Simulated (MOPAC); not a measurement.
**SiHIClF (SMILES F[SiH](Cl)I) at PM6**

Aim: the vertical ionisation energy of SiHIClF at PM6, from 2 runs. 

The calculation is run with MOPAC 23.2.5.

11 further runs of the same task are left out: 11 set aside as unsound or not needed.

**1. Starting point**

SiHIClF has 5 atoms, charge 0, and is taken as a singlet. SMILES: `F[SiH](Cl)I`. Geometry: optimised at PM6.

Bond lengths: F1–Si2 1.578 Å, Si2–Cl3 2.014 Å, Si2–I4 2.362 Å, Si2–H5 1.450 Å. Angles: F1–Si2–Cl3 104.6°, F1–Si2–I4 109.7°, Cl3–Si2–I4 118.4°, F1–Si2–H5 105.2°, Cl3–Si2–H5 107.8°, I4–Si2–H5 110.1°.

**2. The harmonic vibrations at PM6**

clfhisi.mop

```
PM6 THERMO(298,398,100) FORCE THREADS=1 AUX(PRECISION=6)
job ClFHISi

F      0.622515 1     0.384171 1    -1.426063 1
Si     0.043209 1     0.045052 1     0.001675 1
Cl     1.558343 1    -0.873906 1     0.959723 1
I     -2.007545 1    -1.104696 1    -0.221987 1
H     -0.171495 1     1.329402 1     0.640210 1
```

On the command line:

```bash
$ mopac clfhisi.mop
```

clfhisi.out, shortened:

```text
MOPAC v23.2.5
PM6 CALCULATION RESULTS
[...]
           Empirical Formula: H F Si Cl I  =     5 atoms
      MOLECULAR POINT GROUP   :   C1
[...]
 DIPOLE           X         Y         Z       TOTAL
 POINT-CHG.     1.363    -0.193     1.673     2.167
 HYBRID        -0.436    -0.038    -1.246     1.320
 SUM            0.927    -0.231     0.428     1.047
          GRADIENT NORM =   0.00835
[...]
          ZERO POINT ENERGY       8.139 KCAL/MOL
[...]
 FREQUENCY           122.82         Si2 -- I 4         +31.8% (174.5%)      8.7%
[...]
 FREQUENCY           172.62         Si2 -- I 4         +30.9% ( 98.9%)     59.2%
[...]
 FREQUENCY           673.69         F 1 -- Si2         +52.3% ( 81.6%)     97.7%
[...]
 FREQUENCY           747.96         Si2 -- H 5         +92.8% ( 99.2%)      0.0%
[...]
 FREQUENCY           794.56         Si2 -- H 5         +53.7% ( 85.5%)      0.0%
[...]
 FREQUENCY          2147.17         Si2 -- H 5         +99.5% (100.0%)    100.0%
[...]
   TEMP. (K)   PARTITION FUNCTION   H.O.F.    ENTHALPY  HEAT CAPACITY ENTROPY
                                   KCAL/MOL   CAL/MOLE    CAL/K/MOL  CAL/K/MOL
 298.00  VIB.     0.9294D+01                  1728.6448    10.7962    10.2311
         ROT.     0.4104D+06                   888.2803     2.9808    28.6651
         INT.     0.3814D+07                  2616.9251    13.7770    38.8962
         TRA.     0.2952D+28                  1480.4672     4.9680    41.9337
         TOT.                     -133.986    4097.3922    18.7451    80.8299
 298.00  VIB.     0.9294D+01                  1728.6448    10.7962    10.2311
         ROT.     0.4104D+06                   888.2803     2.9808    28.6651
[...]
           FORCE CONSTANT IN CARTESIAN COORDINATES (Millidynes/A)
    ATOM   CHEMICAL       X               Y               Z
   NUMBER   SYMBOL  FORCE CONSTANT  FORCE CONSTANT  FORCE CONSTANT
      1       F        3.480375        0.365423        0.267367
      2      Si        4.495046        3.500694        3.060194
      3      Cl        0.425019        2.531278        0.169034
      4       I        0.247092        0.502893        0.629812
      5       H        0.475286        0.669373        2.120637
[...]
 * JOB ENDED NORMALLY *
[...]
```

It took 0.1 s on 1 thread of Intel Xeon 6975P-C (Granite Rapids), shared host.

**3. The doublet cation: a single-point energy at PM6**

run.mop

```
PM6 UHF 1SCF DOUBLET DISP CHARGE=1 AUX(PRECISION=6) T=10M THREADS=1
PM6 energy

F      0.622515 +1     0.384171 +1    -1.426063 +1
Si     0.043209 +1     0.045052 +1     0.001675 +1
Cl     1.558343 +1    -0.873906 +1     0.959723 +1
I     -2.007545 +1    -1.104696 +1    -0.221987 +1
H     -0.171495 +1     1.329402 +1     0.640210 +1
```

On the command line:

```bash
$ mopac run.mop
```

run.out, shortened:

```text
MOPAC v23.2.5
PM6 CALCULATION RESULTS
[...]
           Empirical Formula: H F Si Cl I  =     5 atoms
      MOLECULAR POINT GROUP   :   C1
[...]
     SCF FIELD WAS ACHIEVED
[...]
                              SUM =         90.62943 KCAL/MOL = FINAL HEAT OF FORMATION
          TOTAL ENERGY            =      -1055.08324 EV
          ELECTRONIC ENERGY       =      -2214.17119 EV
          CORE-CORE REPULSION     =       1159.08795 EV
          COSMO AREA              =        130.59 SQUARE ANGSTROMS
          COSMO VOLUME            =        123.07 CUBIC ANGSTROMS
          IONIZATION POTENTIAL    =         15.628143 EV
          ALPHA SOMO LUMO (EV)    =        -15.874 -6.319
          BETA  SOMO LUMO (EV)    =        -15.628 -9.255
          NO. OF ALPHA ELECTRONS  =         13
          NO. OF BETA  ELECTRONS  =         12
          MOLECULAR WEIGHT        =        210.4493         POINT GROUP:  C1
[...]
                             CARTESIAN COORDINATES
   1    F        0.622515000     0.384171000    -1.426063000
   2   Si        0.043209000     0.045052000     0.001675000
   3   Cl        1.558343000    -0.873906000     0.959723000
   4    I       -2.007545000    -1.104696000    -0.221987000
   5    H       -0.171495000     1.329402000     0.640210000
           Empirical Formula: H F Si Cl I  =     5 atoms
      MOLECULAR POINT GROUP   :   C1
[...]
              NET ATOMIC CHARGES AND DIPOLE CONTRIBUTIONS
  ATOM NO.   TYPE          CHARGE      No. of ELECS.   s-Pop       p-Pop       d-Pop
    1          F          -0.288128        7.2881     1.93031     5.35782
    2         Si           0.800928        3.1991     1.04499     1.23168     0.92240
    3         Cl          -0.037064        7.0371     1.99382     5.04054     0.00270
    4          I           0.476014        6.5240     1.88626     4.63445     0.00327
    5          H           0.048250        0.9518     0.95175
 DIPOLE           X         Y         Z       TOTAL
 POINT-CHG.    -1.342     1.260     1.919     2.659
 HYBRID        -0.629    -1.083    -0.911     1.549
 SUM           -1.972     0.177     1.008     2.222
[...]
                    (S**2)  =    0.760156
[...]
 * JOB ENDED NORMALLY *
[...]
```

Run time: 0.08 s. Hardware: 1 thread of Intel Xeon 6975P-C (Granite Rapids), shared host.

**4. Results**

Level: PM6.

| quantity | value |
| --- | --- |
| run 2, PM6: heat of formation | -134.0 kcal/mol |
| run 2, PM6: lowest harmonic wavenumber | 123 cm⁻¹ |
| run 2, PM6: highest harmonic wavenumber | 2147 cm⁻¹ |
| run 2, PM6: zero-point energy | 34.1 kJ/mol |
| doublet cation: total energy | -38.77359 Eh |
| doublet cation: HOMO energy (over α and β) | -15.63 eV |
| doublet cation: LUMO energy (over α and β) | -9.26 eV |
| doublet cation: heat of formation | 90.6 kcal/mol |
| doublet cation: ⟨S²⟩ | 0.760 |
| vertical ionisation energy (to the doublet cation) | 9.740 eV |

What this shows: Removing an electron at fixed nuclei costs 9.74 eV (225 kcal/mol). All 9 modes (run 2, PM6) are real, so the shape is a minimum at this level.
